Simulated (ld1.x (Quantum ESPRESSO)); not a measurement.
# A TM potential for tantalum, from input to tests

Do these settings give a usable potential? It is generated, then checked for transferability, scattering, ghosts and hardness.

The numbers are computed with ld1.x (Quantum ESPRESSO) 7.5 (PBE, scalar-relativistic, spin-unpolarised reference atom).

## (1) The design

The settings as typed:

- element: tantalum (Ta, Z = 73)
- type: norm-conserving Troullier–Martins (Kleinman–Bylander form)
- frozen core: [Kr] 4d10 4f14 5s2
- valence charge: 11
- reference configuration: 5p6 5d3 6s2 6p0
- partial waves: 5p (bound): rc 1.10 bohr; 5d (bound): rc 2.15 bohr; 6s (bound): rc 2.80 bohr
- local potential: the s channel
- core correction: not asked for

The outer shells as boxes (Hund's rule for the drawing; the calculation is spin-unpolarised):

```
[Kr] core
4d [↑↓][↑↓][↑↓][↑↓][↑↓]
4f [↑↓][↑↓][↑↓][↑↓][↑↓][↑↓][↑↓]
5s [↑↓]
5p [↑↓][↑↓][↑↓]
5d [↑ ][↑ ][↑ ][  ][  ]
6s [↑↓]
6p [  ][  ][  ]
```

An earlier all-electron run gives the scale for the radii.

All-electron outer shells of the reference configuration (PBE, scalar-relativistic, ld1.x):

```csv
shell,level (eV),outermost node (bohr),outermost maximum (bohr)
5s,-73.00,0.54,0.98
5p,-39.40,0.58,1.13
4f,-24.70,–,0.44
6s,-5.44,1.32,2.78
5d,-3.59,0.65,1.58
6p,-1.39,1.60,3.89
```

## (2) Generation

The input, Ta.in:

```
 &input
   title='Ta', zed=73., rel=1, dft='PBE', iswitch=3,
   config='[Xe] 4f14 5d3 6s2 6p0',
   nld=3, rlderiv=3.05, eminld=-5.0, emaxld=5.0, deld=0.02
 /
 &inputp
   pseudotype=2, tm=.true., lloc=0,
   nlcc=.false.,
   file_pseudopw='Ta.UPF', file_wfcaegen='ae.wfc', file_wfcncgen='nc.wfc', file_beta='beta', file_chi='chi'
 /
3
5P  2  1   6.00   0.00  1.10  1.10  0.0
5D  3  2   3.00   0.00  2.15  2.15  0.0
6S  1  0   2.00   0.00  2.80  2.80  0.0
 &test
   configts(1)='5p6 5d3 6s2 6p0'
 /
```

Run with:

```
ld1.x < Ta.in > Ta.out
```

What the program wrote to Ta.out (without the banner and most projector matrices):

```text
     Program LD1 v.7.5
     --------------------------- All-electron run ----------------------------

     Ta
     scalar relativistic calculation

     atomic number is 73.00
     dft =PBE   lsd =0 sic =0 latt =0  beta=0.20 tr2=1.0E-14
     Exchange-correlation= PBE
                           (   1   4   3   4   0   0   0)
     mesh =1273 r(mesh) = 100.43799 a.u. xmin = -7.00 dx = 0.01250
     1 Ry =  13.60569312 eV, c = 137.03599908

     n l     nl                  e(Ry)          e(Ha)          e(eV)
     1 0     1S 1( 2.00)     -4951.7605     -2475.8802    -67372.1337
     2 0     2S 1( 2.00)      -850.7551      -425.3776    -11575.1131
     2 1     2P 1( 6.00)      -745.4767      -372.7383    -10142.7271
     3 0     3S 1( 2.00)      -194.8940       -97.4470     -2651.6676
     3 1     3P 1( 6.00)      -163.5864       -81.7932     -2225.7059
     4 0     4S 1( 2.00)       -39.7359       -19.8680      -540.6347
     4 1     4P 1( 6.00)       -29.4680       -14.7340      -400.9329
     3 2     3D 1(10.00)      -127.0809       -63.5405     -1729.0238
     5 0     5S 1( 2.00)        -5.3656        -2.6828       -73.0021
     5 1     5P 1( 6.00)        -2.8957        -1.4479       -39.3986
     4 2     4D 1(10.00)       -16.3309        -8.1655      -222.1936
     4 3     4F 1(14.00)        -1.8157        -0.9079       -24.7045
     5 2     5D 1( 3.00)        -0.2639        -0.1320        -3.5906
     6 0     6S 1( 2.00)        -0.4000        -0.2000        -5.4422
     6 1     6P 1( 0.00)        -0.1023        -0.0511        -1.3912

     final scf error:  1.8E-15 reached in  29 iterations

     Etot =  -31209.127620 Ry,  -15604.563810 Ha, -424621.813034 eV

     Ekin =   34296.311234 Ry,   17148.155617 Ha,  466625.085903 eV
     Encl =  -77083.937461 Ry,  -38541.968731 Ha,-1048780.397810 eV
     Eh   =   12208.679052 Ry,    6104.339526 Ha,  166107.540615 eV
     Exc  =    -630.180445 Ry,    -315.090222 Ha,   -8574.041741 eV

     normalization and overlap integrals

     s(1S/1S) =  1.000000  <r> =   0.0187  <r2> =    0.0005  r(max) =   0.0116
     s(2S/2S) =  1.000000  <r> =   0.0789  <r2> =    0.0074  r(max) =   0.0670
     s(2P/2P) =  1.000000  <r> =   0.0706  <r2> =    0.0061  r(max) =   0.0549
     s(3S/3S) =  1.000000  <r> =   0.2048  <r2> =    0.0479  r(max) =   0.1891
     s(3P/3P) =  1.000000  <r> =   0.2049  <r2> =    0.0487  r(max) =   0.1868
     s(4S/4S) =  1.000000  <r> =   0.4587  <r2> =    0.2376  r(max) =   0.4262
     s(4P/4P) =  1.000000  <r> =   0.4877  <r2> =    0.2706  r(max) =   0.4480
     s(3D/3D) =  1.000000  <r> =   0.1856  <r2> =    0.0404  r(max) =   0.1529
     s(5S/5S) =  1.000000  <r> =   1.1000  <r2> =    1.3609  r(max) =   0.9847
     s(5P/5P) =  1.000000  <r> =   1.2940  <r2> =    1.9028  r(max) =   1.1298
     s(4D/4D) =  1.000000  <r> =   0.5231  <r2> =    0.3173  r(max) =   0.4593
     s(4F/4F) =  1.000000  <r> =   0.6395  <r2> =    0.5210  r(max) =   0.4424
     s(5D/5D) =  1.000000  <r> =   2.2575  <r2> =    6.3202  r(max) =   1.5833
     s(6S/6S) =  1.000000  <r> =   3.2994  <r2> =   12.4368  r(max) =   2.7789
     s(6P/6P) =  1.000000  <r> =   4.9596  <r2> =   28.8401  r(max) =   3.8944

     ------------------------ End of All-electron run ------------------------

     --------------------- Generating NC pseudopotential ---------------------

      Generating local pot.: lloc=0, matching radius rcloc =   2.8000

      Wfc   5P  rcut= 1.088  Using Troullier-Martins method

      Wfc   5D  rcut= 2.137  Using Troullier-Martins method

     ------------------- End of pseudopotential generation -------------------

     [... the all-electron block is printed once more ...]


     Computing logarithmic derivative in   3.05204
     Computing logarithmic derivative in   3.05204
     Computing the partial wave expansion
       no projector for channel:   0
     R is outside the sphere for l=    1 j= 0.00
     R is outside the sphere for l=    2 j= 0.00

     ---------------------- Testing the pseudopotential ----------------------

     Ta
     scalar relativistic calculation

     atomic number is 73.00   valence charge is 11.00
     dft =PBE   lsd =0 sic =0 latt =0  beta=0.20 tr2=1.0E-14
     mesh =1273 r(mesh) = 100.43799 xmin = -7.00 dx = 0.01250

     n l     nl             e AE (Ry)        e PS (Ry)    De AE-PS (Ry)
     2 1     5P   1( 6.00)       -2.89574       -2.89576        0.00002
     3 2     5D   1( 3.00)       -0.26390       -0.26390        0.00000
     1 0     6S   1( 2.00)       -0.40000       -0.40000        0.00000
     3 1     6P   1( 0.00)       -0.10225       -0.07487       -0.02738  !

     eps = 6.9E-15  iter = 45

     Etot =  -31209.127620 Ry,  -15604.563810 Ha, -424621.813034 eV
     Etotps =   -75.563254 Ry,     -37.781627 Ha,   -1028.090448 eV

     Ekin =      29.252896 Ry,      14.626448 Ha,     398.005922 eV
     Encl =    -101.701264 Ry,     -50.850632 Ha,   -1383.716186 eV
     Ehrt =      59.478418 Ry,      29.739209 Ha,     809.245101 eV
     Ecxc =      -9.725607 Ry,      -4.862804 Ha,    -132.323627 eV
     Epseu=     -52.867697 Ry,     -26.433848 Ha,    -719.301658 eV

     ---------------------- End of pseudopotential test ----------------------
```

Run time: 2.4 s. Hardware: 1 thread of Neoverse-V1, shared host. (Generation and the later configuration tests together.)

All-electron and pseudo partial waves u(r) = r·R(r), from the program's wave files:

| r (bohr) | 6s AE | 6s PS | 5p AE | 5p PS |
| --- | --- | --- | --- | --- |
| 0.140 | -0.1202 | 0.0114 | 0.3460 | 0.0238 |
| 0.280 | 0.1083 | 0.0235 | -0.2623 | 0.0951 |
| 0.420 | 0.1496 | 0.0370 | -0.4991 | 0.2142 |
| 0.560 | -0.0483 | 0.0528 | -0.0895 | 0.3809 |
| 0.700 | -0.2230 | 0.0717 | 0.4157 | 0.5888 |
| 0.840 | -0.2905 | 0.0948 | 0.7776 | 0.8065 |
| 0.980 | -0.2626 | 0.1231 | 0.9664 | 0.9671 |
| 1.120 | -0.1740 | 0.1574 | 1.0204 | 1.0204 |
| 1.260 | -0.0558 | 0.1985 | 0.9866 | 0.9866 |
| 1.400 | 0.0700 | 0.2463 | 0.9038 | 0.9038 |
| 1.540 | 0.1899 | 0.2999 | 0.7988 | 0.7988 |
| 1.680 | 0.2965 | 0.3574 | 0.6888 | 0.6888 |
| 1.820 | 0.3870 | 0.4159 | 0.5835 | 0.5835 |
| 1.960 | 0.4607 | 0.4717 | 0.4879 | 0.4879 |
| 2.100 | 0.5183 | 0.5213 | 0.4040 | 0.4040 |
| 2.240 | 0.5615 | 0.5617 | 0.3321 | 0.3321 |
| 2.380 | 0.5919 | 0.5917 | 0.2714 | 0.2714 |
| 2.520 | 0.6113 | 0.6112 | 0.2208 | 0.2208 |
| 2.660 | 0.6212 | 0.6212 | 0.1790 | 0.1790 |
| 2.800 | 0.6232 | 0.6232 | 0.1447 | 0.1447 |
| 2.940 | 0.6187 | 0.6187 | 0.1166 | 0.1166 |
| 3.080 | 0.6088 | 0.6088 | 0.0938 | 0.0938 |
| 3.220 | 0.5946 | 0.5946 | 0.0753 | 0.0753 |
| 3.360 | 0.5769 | 0.5769 | 0.0603 | 0.0603 |
| 3.500 | 0.5567 | 0.5567 | 0.0483 | 0.0483 |
| 3.640 | 0.5345 | 0.5345 | 0.0386 | 0.0386 |

## (3) Configuration tests

The input, Ta.test.in:

```
 &input
   title='Ta', zed=73., rel=1, dft='PBE', iswitch=2,
   config='[Xe] 4f14 5d3 6s2 6p0'
 /
 &test
   file_pseudo='Ta.UPF', nconf=8,
   configts(1)='5p6 5d3 6s2 6p0',
   configts(2)='5p6 5d3 6s1 6p0',
   configts(3)='5p6 5d3 6s0 6p0',
   configts(4)='5p6 5d2 6s0 6p0',
   configts(5)='5p6 5d3 6s0 6p1',
   configts(6)='5p6 5d3 6s1.5 6p0',
   configts(7)='5p6 5d3 6s1 6p1',
   configts(8)='5p6 5d2 6s2 6p1'
 /
```

Run with:

```
ld1.x < Ta.test.in > Ta.test.out
```

Ta.test.out, the pseudopotential blocks, each with the warnings that came before it:

```text
     ---------------------- Testing the pseudopotential ----------------------

     Ta
     scalar relativistic calculation

     atomic number is 73.00   valence charge is 11.00
     dft =PBE   lsd =0 sic =0 latt =0  beta=0.20 tr2=1.0E-14
     mesh =1273 r(mesh) = 100.43799 xmin = -7.00 dx = 0.01250

     n l     nl             e AE (Ry)        e PS (Ry)    De AE-PS (Ry)
     2 1     5P   1( 6.00)       -2.89574       -2.89576        0.00002
     3 2     5D   1( 3.00)       -0.26390       -0.26390        0.00000
     1 0     6S   1( 2.00)       -0.40000       -0.40000        0.00000
     3 1     6P   1( 0.00)       -0.10225       -0.07487       -0.02738  !

     eps = 3.2E-15  iter = 31

     Etot =  -31209.127623 Ry,  -15604.563811 Ha, -424621.813070 eV
     Etotps =   -75.563254 Ry,     -37.781627 Ha,   -1028.090448 eV

     Ekin =      29.252896 Ry,      14.626448 Ha,     398.005922 eV
     Encl =    -101.701264 Ry,     -50.850632 Ha,   -1383.716186 eV
     Ehrt =      59.478418 Ry,      29.739209 Ha,     809.245101 eV
     Ecxc =      -9.725607 Ry,      -4.862804 Ha,    -132.323627 eV
     Epseu=     -52.867697 Ry,     -26.433848 Ha,    -719.301658 eV

     ---------------------- End of pseudopotential test ----------------------

     Warning: convergence not achieved
     ---------------------- Testing the pseudopotential ----------------------

     Ta
     [...]
     n l     nl             e AE (Ry)        e PS (Ry)    De AE-PS (Ry)
     2 1     5P   1( 6.00)       -3.42663       -3.42175       -0.00488
     3 2     5D   1( 3.00)       -0.77071       -0.76938       -0.00132
     1 0     6S   1( 1.00)       -0.85403       -0.85446        0.00043
     3 1     6P   1( 0.00)       -0.48603       -0.43452       -0.05151  !

     eps = 2.0E-12  iter =201

     Etot =  -31208.505287 Ry,  -15604.252643 Ha, -424613.345757 eV
     Etotps =   -74.940453 Ry,     -37.470227 Ha,   -1019.616807 eV
     dEtot_ae =       0.622336 Ry
     dEtot_ps =       0.622801 Ry,   Delta E=      -0.000465 Ry

     [...]
     ---------------------- End of pseudopotential test ----------------------

     ---------------------- Testing the pseudopotential ----------------------

     Ta
     [...]
     n l     nl             e AE (Ry)        e PS (Ry)    De AE-PS (Ry)
     2 1     5P   1( 6.00)       -4.03906       -4.02980       -0.00926  !
     3 2     5D   1( 3.00)       -1.34589       -1.34278       -0.00311
     1 0     6S   1( 0.00)       -1.35483       -1.35507        0.00025
     3 1     6P   1( 0.00)       -0.92183       -0.84286       -0.07897  !

     eps = 9.8E-15  iter =  7

     Etot =  -31207.404855 Ry,  -15603.702428 Ha, -424598.373628 eV
     Etotps =   -73.839245 Ry,     -36.919622 Ha,   -1004.634104 eV
     dEtot_ae =       1.722767 Ry
     dEtot_ps =       1.724009 Ry,   Delta E=      -0.001242 Ry

     [...]
     ---------------------- End of pseudopotential test ----------------------

     ---------------------- Testing the pseudopotential ----------------------

     Ta
     [...]
     n l     nl             e AE (Ry)        e PS (Ry)    De AE-PS (Ry)
     2 1     5P   1( 6.00)       -4.93499       -4.94199        0.00700  !
     3 2     5D   1( 2.00)       -2.14090       -2.14137        0.00048
     1 0     6S   1( 0.00)       -1.99759       -1.99651       -0.00108
     3 1     6P   1( 0.00)       -1.47763       -1.35050       -0.12713  !

     eps = 1.2E-15  iter =  9

     Etot =  -31205.670024 Ry,  -15602.835012 Ha, -424574.770038 eV
     Etotps =   -72.105551 Ry,     -36.052775 Ha,    -981.045995 eV
     dEtot_ae =       3.457599 Ry
     dEtot_ps =       3.457704 Ry,   Delta E=      -0.000105 Ry

     [...]
     ---------------------- End of pseudopotential test ----------------------

     Warning: n=2, l=1 expected 0 nodes, found 1
     ---------------------- Testing the pseudopotential ----------------------

     Ta
     [...]
     n l     nl             e AE (Ry)        e PS (Ry)    De AE-PS (Ry)
     2 1     5P   1( 6.00)       -3.53293       -3.56597        0.03304  !
     3 2     5D   1( 3.00)       -0.85894       -0.89042        0.03149  !
     1 0     6S   1( 0.00)       -0.91743       -0.94171        0.02427  !
     3 1     6P   1( 1.00)       -0.53871       -0.50150       -0.03722  !

     eps = 4.9E-16  iter = 14

     Etot =  -31208.131980 Ry,  -15604.065990 Ha, -424608.266663 eV
     Etotps =   -74.510371 Ry,     -37.255186 Ha,   -1013.765247 eV
     dEtot_ae =       0.995643 Ry
     dEtot_ps =       1.052883 Ry,   Delta E=      -0.057240 Ry

     [...]
     ---------------------- End of pseudopotential test ----------------------

     ---------------------- Testing the pseudopotential ----------------------

     Ta
     [...]
     n l     nl             e AE (Ry)        e PS (Ry)    De AE-PS (Ry)
     2 1     5P   1( 6.00)       -3.14972       -3.14731       -0.00241
     3 2     5D   1( 3.00)       -0.50765       -0.50704       -0.00061
     1 0     6S   1( 1.50)       -0.62035       -0.62060        0.00025
     3 1     6P   1( 0.00)       -0.28613       -0.24666       -0.03947  !

     eps = 6.8E-15  iter = 24

     Etot =  -31208.873240 Ry,  -15604.436620 Ha, -424618.352018 eV
     Etotps =   -75.308721 Ry,     -37.654361 Ha,   -1024.627353 eV
     dEtot_ae =       0.254383 Ry
     dEtot_ps =       0.254533 Ry,   Delta E=      -0.000150 Ry

     [...]
     ---------------------- End of pseudopotential test ----------------------

     ---------------------- Testing the pseudopotential ----------------------

     Ta
     [...]
     n l     nl             e AE (Ry)        e PS (Ry)    De AE-PS (Ry)
     2 1     5P   1( 6.00)       -3.00804       -3.03864        0.03059  !
     3 2     5D   1( 3.00)       -0.35949       -0.38842        0.02894  !
     1 0     6S   1( 1.00)       -0.47090       -0.49384        0.02294  !
     3 1     6P   1( 1.00)       -0.15433       -0.13694       -0.01739  !

     eps = 1.5E-15  iter = 37

     Etot =  -31208.820510 Ry,  -15604.410255 Ha, -424617.634589 eV
     Etotps =   -75.222344 Ry,     -37.611172 Ha,   -1023.452128 eV
     dEtot_ae =       0.307113 Ry
     dEtot_ps =       0.340910 Ry,   Delta E=      -0.033798 Ry

     [...]
     ---------------------- End of pseudopotential test ----------------------

     ---------------------- Testing the pseudopotential ----------------------

     Ta
     [...]
     n l     nl             e AE (Ry)        e PS (Ry)    De AE-PS (Ry)
     2 1     5P   1( 6.00)       -3.15435       -3.20726        0.05291  !
     3 2     5D   1( 2.00)       -0.45271       -0.49122        0.03850  !
     1 0     6S   1( 2.00)       -0.51556       -0.54028        0.02472  !
     3 1     6P   1( 1.00)       -0.17252       -0.14877       -0.02375  !

     eps = 8.2E-15  iter = 35

     Etot =  -31208.908170 Ry,  -15604.454085 Ha, -424618.827270 eV
     Etotps =   -75.300533 Ry,     -37.650267 Ha,   -1024.515947 eV
     dEtot_ae =       0.219452 Ry
     dEtot_ps =       0.262721 Ry,   Delta E=      -0.043269 Ry

     [...]
     ---------------------- End of pseudopotential test ----------------------
```

Excitation and ionisation energies from 5p6 5d3 6s2 6p0, with the error of the potential. A star marks tests that logged a warning.

| valence configuration | charge | ΔE all-electron (eV) | error AE − PS (meV) |
| --- | --- | --- | --- |
| 5p6 5d3 6s1 6p0 * | +1 | 8.467 | -6.3 |
| 5p6 5d3 6s0 6p0 | +2 | 23.439 | -17 |
| 5p6 5d2 6s0 6p0 | +3 | 47.043 | -1.4 |
| 5p6 5d3 6s0 6p1 * | +1 | 13.546 | -779 |
| 5p6 5d3 6s1.5 6p0 | +0.5 | 3.461 | -2.0 |
| 5p6 5d3 6s1 6p1 | 0 | 4.178 | -460 |
| 5p6 5d2 6s2 6p1 | 0 | 2.986 | -589 |

## (4) Logarithmic derivatives

Taken from the files of the generation run. The phase is arctan(r·u′/u) with u = r·R, unwrapped, with energies in Ry. A pole is an energy at which the radial function vanishes at the test radius. The pseudo phase is shifted by a multiple of π to meet the all-electron one at the reference energy. Levels narrower than the energy grid can be missing from the poles. The last column is the largest difference on the grid between −1 and +1 Ry.

| channel | radius (bohr) | reference (Ry) | poles AE | poles PS | window around the reference with phases within 0.05 rad (Ry) | largest difference near zero (rad) |
| --- | --- | --- | --- | --- | --- | --- |
| s | 3.05 | -0.40 | 1.12 | 1.03 | below 2.0 | 0.013 |
| p | 3.05 | -2.90 | -2.86, 2.40 | -2.86, 3.58 | below -0.7 | 0.834 |
| d | 3.05 | -0.26 | 0.12, 4.68 | 0.13 | below 1.1 | 0.037 |

Phases (rad) along the scan:

| E (Ry) | p AE | p PS | d AE | d PS |
| --- | --- | --- | --- | --- |
| -5.00 | 1.413 | 1.414 | 1.423 | 1.423 |
| -4.48 | 1.402 | 1.403 | 1.414 | 1.414 |
| -3.96 | 1.387 | 1.388 | 1.403 | 1.404 |
| -3.44 | 1.360 | 1.362 | 1.390 | 1.391 |
| -2.92 | -0.567 | -0.561 | 1.374 | 1.374 |
| -2.40 | -1.774 | -1.770 | 1.351 | 1.352 |
| -1.88 | -1.820 | -1.812 | 1.317 | 1.318 |
| -1.36 | -1.877 | -1.861 | 1.256 | 1.259 |
| -0.84 | -1.974 | -1.937 | 1.092 | 1.097 |
| -0.32 | -2.199 | -2.080 | -0.642 | -0.641 |
| 0.20 | -3.001 | -2.451 | -1.614 | -1.606 |
| 0.72 | -4.156 | -3.487 | -1.788 | -1.766 |
| 1.24 | -4.496 | -4.231 | -1.973 | -1.907 |
| 1.76 | -4.625 | -4.476 | -2.461 | -2.170 |
| 2.28 | -4.699 | -4.586 | -3.826 | -2.995 |
| 2.80 | -4.753 | -4.650 | -4.380 | -4.062 |
| 3.32 | -4.802 | -4.694 | -4.550 | -4.402 |
| 3.84 | -4.859 | -4.729 | -4.633 | -4.535 |
| 4.36 | -4.942 | -4.760 | -4.686 | -4.606 |
| 4.88 | -5.110 | -4.792 | -4.727 | -4.653 |

## (5) Plane-wave convergence, by spherical Bessel functions

This step uses the generator's waves and projectors in a separate script. Basis: spherical Bessel functions vanishing at 20 bohr, q² up to the cutoff; potential fixed at the reference.

All-electron valence levels (Ry): 5p -2.8957, 6p -0.1022, 5d -0.2639, 6s -0.4000. The lowest levels of each channel (Ry) by cutoff; the last column sums, over occupied levels, occupation times the distance from the level at 400 Ry. A positive value is a state of the box, at any cutoff.

| cutoff (Ry) | p #1 | p #2 | d #1 | s #1 | f #1 | Σ f·Δε (mRy) |
| --- | --- | --- | --- | --- | --- | --- |
| 8 | -2.2214 | -0.0650 | -0.0168 | -0.3965 | 0.1067 | 4794.3 |
| 15 | -2.7536 | -0.0731 | -0.1862 | -0.3997 | 0.1067 | 1086.7 |
| 25 | -2.7782 | -0.0735 | -0.2601 | -0.3999 | 0.1067 | 716.8 |
| 35 | -2.8480 | -0.0742 | -0.2638 | -0.4000 | 0.1067 | 286.9 |
| 50 | -2.8850 | -0.0747 | -0.2639 | -0.4000 | 0.1067 | 64.5 |
| 70 | -2.8873 | -0.0747 | -0.2639 | -0.4000 | 0.1067 | 50.9 |
| 100 | -2.8941 | -0.0748 | -0.2639 | -0.4000 | 0.1067 | 10.1 |
| 110 | -2.8948 | -0.0748 | -0.2639 | -0.4000 | 0.1067 | 5.8 |
| 120 | -2.8950 | -0.0748 | -0.2639 | -0.4000 | 0.1067 | 4.6 |
| 180 | -2.8956 | -0.0748 | -0.2639 | -0.4000 | 0.1067 | 1.2 |
| 200 | -2.8957 | -0.0748 | -0.2639 | -0.4000 | 0.1067 | 0.5 |
| 260 | -2.8957 | -0.0748 | -0.2639 | -0.4000 | 0.1067 | 0.2 |
| 400 | -2.8958 | -0.0748 | -0.2639 | -0.4000 | 0.1067 | 0.0 |

The sum stays within 10 mRy from 110 Ry and within 1 mRy from 200 Ry. The sum leaves out empty levels, which can need more. Ghost test: no level below the all-electron spectrum of its channel (p, d, s, f tested).

## (6) Results

```
                                                quantity                                                          value
               cutoffs for 10 and 1 mRy, occupied levels                                              110 Ry and 200 Ry
                                            bound ghosts                                                     none found
                            largest test error (AE − PS)  -779 meV, for 5p6 5d3 6s0 6p1 (one of 2 tests with a warning)
largest phase difference near zero energy, channels read                                                      0.834 rad
```

By total energies transferability is poor: the largest error is 779 meV on 13.5 eV, for 5p6 5d3 6s0 6p1. It counts as hard, with 110 Ry needed at the looser tolerance. The slowest level is 5p: taken alone it needs 110 Ry to come within 1 mRy, against 30 Ry for 5d. No bound ghost shows below the valence levels. Of the channels read, p scatters worst near zero energy, by up to 0.83 rad. Note that the frozen 4f shell (-25 eV) lies no deeper than the valence 5p shell (-39 eV). These are tests on the free atom; a crystal test is still owed.
